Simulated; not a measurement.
# GaH5OSe: a reaction over two bond lengths, part 2 of 2

How does the energy of the system GaH₃O + H₂Se change over two coordinates at once? A grid of runs gives the map.

RKS PBE-D4/def2-SVP. The steps go on from the part before.

## Step 5: Grid point (2.370 Å, 1.864 Å)

Contents of input.yaml:

```yaml
crystal:
  periodic: [false, false, false]
  atoms:
    - { symbol: Ga, position_ang: [-0.501958, -0.861145, 0.24447] }
    - { symbol: O, position_ang: [-0.616024, 1.105884, -0.614899] }
    - { symbol: H, position_ang: [-0.812657, -1.814973, -0.972091] }
    - { symbol: H, position_ang: [-1.249296, -0.745213, 1.618759] }
    - { symbol: H, position_ang: [0.464022, 0.964626, -0.479908] }
    - { symbol: Se, position_ang: [1.766182, -0.174485, 0.213852] }
    - { symbol: H, position_ang: [-0.786365, 1.092603, -1.578449] }
    - { symbol: H, position_ang: [1.736097, 0.432704, 1.568366] }
basis:
  gaussian: { orbitals: def2-SVP }
hamiltonian:
  xc: pbe
  dispersion: d4
output:
  forces: true
relax:
  f_tol: 0.02
  max_steps: 50
  escape_saddle: false
  constraints: [{ distance: [0, 5] }, { distance: [4, 5] }]
scf:
  lower_state_search: "off"
```

Started as:

```bash
$ dft run input.yaml --threads 1 --pin off --max-ram 2560MiB --backend cpu --events-out ev --progress --plain --runs-dir out
```

The program printed:

```text
Warning: RAYON_NUM_THREADS=1 ignored (pool sized by the plan → 1); use --threads N
The last accepted step is kept in <dir> (removed where the run ends without a failure and the disk answers)
Engine: dft, aarch64-unknown-linux-gnu
Functional definition: PBE
  parameter kappa = 0.804
  parameter beta = 0.06672455060314922
  exchange = pbe_x(kappa = kappa, mu = beta*pi^2/3)
  correlation = pbe_c(beta = beta)
these checks for a lower state are left out or cut short: stability, starts, cluster_reference, orbital_swaps, neighbouring_geometries, increment
1134 factors; their error is unknown
mean field evaluation 1: about -119815.1612 eV, gradient 5.8e1 eV
mean field evaluation 2: about -119789.1611 eV, gradient 1.3e2 eV
mean field evaluation 4: about -119820.4648 eV, gradient 8.6e0 eV
mean field evaluation 8: about -119820.5592 eV, gradient 1.1e-1 eV
mean field evaluation 16: about -119820.4374 eV, gradient 1.8e-4 eV
mean field -119820.43743145 eV, -4403.3198583961 hartree, gradient 2.7e-6 eV, S^2 0.000000; 0 other end points of the search recorded, 0 dependent functions left out
the calculation of the forces begins
reference -119820.43746820 eV, -4403.3198597468 hartree; 39, 39 occupied and 64, 64 virtual orbitals, 1134 factors
relax step   1: F+E_penalty+E_count = -119820.60410212 eV  Δ(F+E_penalty+E_count) = +0.000e0 eV  max|allowed force component| = 3.782e-1 eV/Å  Δτ_max = 0.0000 Å  (17 SCF iters, accepted)
  distance Ga 0 - Se 5 held at 2.370000 Å   reaction = -8.8168e-1 eV/Å
  distance H 4 - Se 5 held at 1.864000 Å   reaction = -1.5000e0 eV/Å
these checks for a lower state are left out or cut short: stability, starts, cluster_reference, orbital_swaps, neighbouring_geometries, increment
1134 factors; their error is unknown
mean field -119820.44126037 eV, -4403.3199991064 hartree, gradient 1.5e-6 eV, S^2 0.000000; 0 other end points of the search recorded, 0 dependent functions left out
the calculation of the forces begins
reference -119820.44129710 eV, -4403.3200004562 hartree; 39, 39 occupied and 64, 64 virtual orbitals, 1134 factors
relax step   2: F+E_penalty+E_count = -119820.60810102 eV  Δ(F+E_penalty+E_count) = -3.999e-3 eV  max|allowed force component| = 1.840e-1 eV/Å  Δτ_max = 0.0244 Å  (20 SCF iters, accepted)
  distance Ga 0 - Se 5 held at 2.370000 Å   reaction = -9.0407e-1 eV/Å
  distance H 4 - Se 5 held at 1.864000 Å   reaction = -1.4451e0 eV/Å
these checks for a lower state are left out or cut short: stability, starts, cluster_reference, orbital_swaps, neighbouring_geometries, increment
1134 factors; their error is unknown
mean field evaluation 32: about -119820.4429 eV, gradient 1.4e-4 eV
mean field -119820.44294446 eV, -4403.3200609955 hartree, gradient 1.4e-6 eV, S^2 0.000000; 0 other end points of the search recorded, 0 dependent functions left out
the calculation of the forces begins
reference -119820.44298117 eV, -4403.3200623447 hartree; 39, 39 occupied and 64, 64 virtual orbitals, 1134 factors
relax step   3: F+E_penalty+E_count = -119820.60990317 eV  Δ(F+E_penalty+E_count) = -1.802e-3 eV  max|allowed force component| = 4.383e-2 eV/Å  Δτ_max = 0.0136 Å  (20 SCF iters, accepted)
  distance Ga 0 - Se 5 held at 2.370000 Å   reaction = -9.2531e-1 eV/Å
  distance H 4 - Se 5 held at 1.864000 Å   reaction = -1.4125e0 eV/Å
these checks for a lower state are left out or cut short: stability, starts, cluster_reference, orbital_swaps, neighbouring_geometries, increment
1134 factors; their error is unknown
mean field -119820.44302355 eV, -4403.3200639021 hartree, gradient 1.4e-6 eV, S^2 0.000000; 0 other end points of the search recorded, 0 dependent functions left out
the calculation of the forces begins
reference -119820.44306024 eV, -4403.3200652504 hartree; 39, 39 occupied and 64, 64 virtual orbitals, 1134 factors
relax step   4: F+E_penalty+E_count = -119820.60993956 eV  Δ(F+E_penalty+E_count) = -3.639e-5 eV  max|allowed force component| = 5.810e-2 eV/Å  Δτ_max = 0.0183 Å  (20 SCF iters, accepted)
  distance Ga 0 - Se 5 held at 2.370000 Å   reaction = -9.3363e-1 eV/Å
  distance H 4 - Se 5 held at 1.864000 Å   reaction = -1.4095e0 eV/Å
these checks for a lower state are left out or cut short: stability, starts, cluster_reference, orbital_swaps, neighbouring_geometries, increment
1134 factors; their error is unknown
mean field -119820.44321012 eV, -4403.3200707585 hartree, gradient 1.4e-6 eV, S^2 0.000000; 0 other end points of the search recorded, 0 dependent functions left out
the calculation of the forces begins
reference -119820.44324681 eV, -4403.3200721068 hartree; 39, 39 occupied and 64, 64 virtual orbitals, 1134 factors
relax step   5: F+E_penalty+E_count = -119820.61021494 eV  Δ(F+E_penalty+E_count) = -2.754e-4 eV  max|allowed force component| = 1.174e-2 eV/Å  Δτ_max = 0.0077 Å  (21 SCF iters, accepted)
  distance Ga 0 - Se 5 held at 2.370000 Å   reaction = -9.3196e-1 eV/Å
  distance H 4 - Se 5 held at 1.864000 Å   reaction = -1.4076e0 eV/Å
Total energy: -119820.61025163 eV, -4403.3262094208 hartree
Atom 0 at    -0.507004    -0.853585     0.238141 Å, force    -0.893803    -0.267222     0.018368 eV/Å
Atom 1 at    -0.604415     1.099681    -0.602555 Å, force     0.011744     0.002413    -0.007103 eV/Å
Atom 2 at    -0.816233    -1.817581    -0.969425 Å, force     0.001073     0.001403    -0.007017 eV/Å
Atom 3 at    -1.248669    -0.754025     1.616194 Å, force     0.001373     0.001335     0.002964 eV/Å
Atom 4 at     0.458090     0.955192    -0.472021 Å, force    -0.994982     0.855665    -0.510708 eV/Å
Atom 5 at     1.766340    -0.184265     0.209608 Å, force     1.880882    -0.597706     0.503135 eV/Å
Atom 6 at    -0.769230     1.097368    -1.567154 Å, force    -0.006049     0.002156    -0.000754 eV/Å
Atom 7 at     1.721122     0.457215     1.547312 Å, force    -0.000238     0.001956     0.001115 eV/Å
Dipole moment:    -0.038138     0.221404    -0.247603 e Å
Checks for a lower state left out: stability, starts, cluster_reference, orbital_swaps, neighbouring_geometries, increment
```

Wall time 14 s (1 thread of Arm Neoverse V1, shared host); peak memory 0.13 GiB.

Step by step:

```csv
step,energy from step 1 (eV),largest force component (eV/Å)
1,0.0000,0.3782
2,-0.0040,0.1840
3,-0.0058,0.0438
4,-0.0058,0.0581
5,-0.0061,0.0117
```

Distances of close pairs at the start and the end, largest changes first:

```csv
bond,before (Å),after (Å),change (Å)
Ga1–O2,2.150,2.129,-0.021
O2–H5,1.098,1.080,-0.017
Ga1–H3,1.577,1.576,-0.001
Ga1–H4,1.569,1.568,-0.001
Se6–H8,1.485,1.484,-0.000
O2–H7,0.979,0.979,-0.000
Ga1–Se6,2.370,2.370,+0.000
```

That is −0.42 eV from the zero.

## Step 6: All points together

168 points were computed, and 1 have no value (skipped by design, atoms too close, or no result). Energies in eV, from a guessed transition structure relaxed with its forming and breaking bonds held:

| distance H5–Se6 (bond that breaks) (Å) ↓, distance Ga1–Se6 (bond that forms) (Å) → | 2.178 | 2.259 | 2.370 | 2.496 | 2.634 | 2.781 | 2.935 | 3.096 | 3.262 | 3.434 | 3.611 | 3.792 | 3.978 |
| --- | --- | --- | --- | --- | --- | --- | --- | --- | --- | --- | --- | --- | --- |
| 2.559 | −0.44 | −0.64 | −0.76 | −0.75 | −0.63 | −0.43 | −0.19 | 0.07 | 0.33 | 0.58 | 0.81 | 1.01 | 1.20 |
| 2.435 | −0.42 | −0.63 | −0.76 | −0.75 | −0.64 | −0.45 | −0.21 | 0.04 | 0.29 | 0.53 | 0.75 | 0.95 | 1.13 |
| 2.314 | −0.39 | −0.60 | −0.74 | −0.74 | −0.63 | −0.45 | −0.23 | 0.02 | 0.26 | 0.49 | 0.70 | 0.89 | 1.06 |
| 2.197 | −0.34 | −0.56 | −0.70 | −0.71 | −0.62 | −0.44 | −0.23 | 0.00 | 0.23 | 0.45 | 0.65 | 0.83 | 0.99 |
| 2.082 | −0.26 | −0.49 | −0.64 | −0.66 | −0.58 | −0.42 | −0.21 | 0.01 | 0.22 | 0.43 | 0.62 | 0.78 | 0.91 |
| 1.971 | −0.15 | −0.39 | −0.55 | −0.58 | −0.51 | −0.36 | −0.18 | 0.03 | 0.23 | 0.42 | 0.58 | 0.72 | 0.83 |
| 1.864 | 0.00 | −0.25 | −0.42 | −0.47 | −0.41 | −0.28 | −0.12 | 0.07 | 0.24 | 0.40 | 0.54 | 0.64 | 0.72 |
| 1.761 | 0.19 | −0.06 | −0.25 | −0.32 | −0.29 | −0.18 | −0.04 | 0.11 | 0.25 | 0.36 | 0.45 | 0.52 | 0.56 |
| 1.663 | 0.43 | 0.16 | −0.05 | −0.15 | −0.14 | −0.08 | 0.02 | 0.11 | 0.20 | 0.26 | 0.32 | 0.36 | 0.39 |
| 1.571 | 0.69 | 0.40 | 0.15 | 0.02 | −0.03 | −0.02 | 0.02 | 0.07 | 0.11 | 0.16 | 0.20 | 0.24 | 0.26 |
| 1.487 | 0.92 | 0.60 | 0.31 | 0.14 | 0.05 | 0.02 | 0.02 | 0.05 | 0.09 | 0.13 | 0.17 | 0.20 | 0.22 |
| 1.413 | 1.04 | 0.73 | 0.44 | 0.25 | 0.15 | 0.10 | 0.10 | 0.12 | 0.16 | 0.20 | 0.24 | 0.27 | 0.30 |
| 1.359 | 1.19 | 0.87 | – | 0.40 | 0.29 | 0.25 | 0.25 | 0.27 | 0.31 | 0.35 | 0.39 | 0.42 | 0.45 |

On the same grid, dipole moment (D):

```csv
"distance H5–Se6 (bond that breaks) (Å) ↓, distance Ga1–Se6 (bond that forms) (Å) →",2.178,2.259,2.370,2.496,2.634,2.781,2.935,3.096,3.262,3.434,3.611,3.792,3.978
2.559,2.62,2.64,2.72,2.82,3.02,3.26,3.57,3.95,4.35,4.79,5.25,5.73,6.19
2.435,2.41,2.44,2.53,2.64,2.84,3.11,3.43,3.83,4.26,4.72,5.22,5.71,6.20
2.314,2.24,2.25,2.32,2.44,2.66,2.94,3.29,3.71,4.17,4.66,5.17,5.67,6.19
2.197,2.05,2.08,2.14,2.26,2.46,2.76,3.13,3.58,4.05,4.56,5.09,5.60,6.15
2.082,1.90,1.89,1.92,2.06,2.28,2.60,2.97,3.44,3.93,4.45,4.97,5.50,6.01
1.971,1.77,1.75,1.78,1.89,2.10,2.41,2.80,3.26,3.76,4.25,4.76,5.24,5.71
1.864,1.64,1.61,1.61,1.69,1.88,2.18,2.56,2.99,3.44,3.88,4.29,4.66,4.98
1.761,1.55,1.50,1.44,1.49,1.62,1.86,2.19,2.52,2.81,3.04,3.23,3.43,3.71
1.663,1.53,1.44,1.33,1.25,1.26,1.34,1.44,1.50,1.58,1.72,1.99,2.24,2.58
1.571,1.64,1.53,1.37,1.19,1.02,0.86,0.76,0.71,0.77,0.94,1.19,1.52,1.90
1.487,2.08,1.97,1.85,1.70,1.57,1.50,1.34,1.06,0.79,0.66,0.81,1.14,1.50
1.413,3.01,2.88,2.49,2.49,2.48,2.30,1.95,1.52,1.09,0.72,0.67,0.94,1.33
1.359,3.02,2.89,–,2.85,2.77,2.49,2.10,1.69,1.22,0.80,0.65,0.84,1.19
```

## Step 7: What came out

The summary covers parts 1 to 2.

| quantity | value |
| --- | --- |
| lowest point | (2.370 Å, 2.559 Å), −0.76 eV |
| highest computed point (blank points may lie higher) | (3.978 Å, 2.559 Å), 1.96 eV above the lowest |
| dipole moment (D) | 0.65 at (3.611 Å, 1.359 Å) to 6.20 at (3.978 Å, 2.435 Å); 2.72 at the lowest point |
| time for the whole task | 45 min on 1 thread, shared host |

What this shows: The lowest computed point is at (2.370 Å, 2.559 Å), −0.76 eV from a guessed transition structure relaxed with its forming and breaking bonds held. It lies at the edge of the scanned range, so the true minimum may lie outside. The highest computed point, (3.978 Å, 2.559 Å), lies 1.96 eV above the lowest. The reference is spin-restricted, so regions with a bond pulled apart lie too high.
